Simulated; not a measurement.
Write a Python script for the DFT code, driven from Python that makes the energy of protonation at one site of AsH3O2, SMILES O[AsH]O. Use (for the species named): r2SCAN, def2-SVP basis, multiplicity 1.

```yaml
atoms:
  - { symbol: O, position_ang: [-1.1536, -0.5189, -0.2368] }
  - { symbol: As, position_ang: [0.4797, 0.1557, -0.6236] }
  - { symbol: O, position_ang: [0.9905, -0.0472, 1.1087] }
  - { symbol: H, position_ang: [-1.6416, -0.3093, -1.0847] }
  - { symbol: H, position_ang: [0.0496, 1.6323, -0.3899] }
  - { symbol: H, position_ang: [1.3175, -0.9766, 1.1801] }
```

`run_pa.py`
```python
import dft as az
from ase import Atoms
import numpy as np


def main() -> None:
    atoms = Atoms(["O", "As", "O", "H", "H", "H"], positions=[
        (-1.1536, -0.5189, -0.2368),
        (0.4797, 0.1557, -0.6236),
        (0.9905, -0.0472, 1.1087),
        (-1.6416, -0.3093, -1.0847),
        (0.0496, 1.6323, -0.3899),
        (1.3175, -0.9766, 1.1801),
    ])
    molecule = az.Crystal.molecule_from_ase(atoms)

    calc = (
        molecule.calculation()
        .basis(gaussian="def2-SVP")
        .functional("r2SCAN")
    )
    symbols = [site.symbol for site in molecule.cartesian_sites]
    start = np.array([site.position_ang for site in molecule.cartesian_sites], dtype=float)
    rep = calc.relax(force_tolerance=0.01).run(threads=1, pin="off").report
    end = np.array(rep["positions_ang"])

    away = sum((end[2] - end[j]) / np.linalg.norm(end[2] - end[j]) for j in [1, 5]) + np.array([0.15, 0.1, -0.2])
    proton = end[2] + 1.0 * away / np.linalg.norm(away)
    acid = az.Crystal.molecule()
    for symbol, place in zip(symbols, end):
        acid = acid.atom(symbol, place.tolist())
    acid = acid.atom("H", proton.tolist())
    protonated = (
        acid.calculation()
        .basis(gaussian="def2-SVP")
        .functional("r2SCAN")
        .charge(1)
        .relax(force_tolerance=0.01, max_steps=80)
    )
    after = protonated.run(threads=1, pin="off").report
    xyz = np.array(after["positions_ang"])
    reach = np.linalg.norm(xyz[:-1] - xyz[-1], axis=1)
    print(f"base {rep['free_energy_ev']:.5f} eV, protonated {after['free_energy_ev']:.5f} eV")
    print(f"the proton ends {reach.min():.3f} A from {symbols[reach.argmin()]}{reach.argmin()}")
    print(f"electronic proton affinity {23.060548 * (rep['free_energy_ev'] - after['free_energy_ev']):.1f} kcal/mol")


if __name__ == "__main__":
    main()
```

Output of `python run_pa.py`:
```text
base -64971.46729 eV, protonated -64980.20284 eV
the proton ends 0.977 A from O2
electronic proton affinity 201.4 kcal/mol
```

Reading the output:
- Total energies depend on the basis set; only differences at equal settings carry meaning.
- The proton is put on one chosen atom, which needn't be the most basic site, so the molecule's proton affinity can be higher; the ends are stationary points, not checked by frequencies, and zero-point and thermal terms count only where printed.
- Hardware and time: 56 s on 1 thread of Arm Neoverse V2 (shared host), peak memory 0.23 GiB.

(Lines on the test bed's own set-up are left out of the output.)
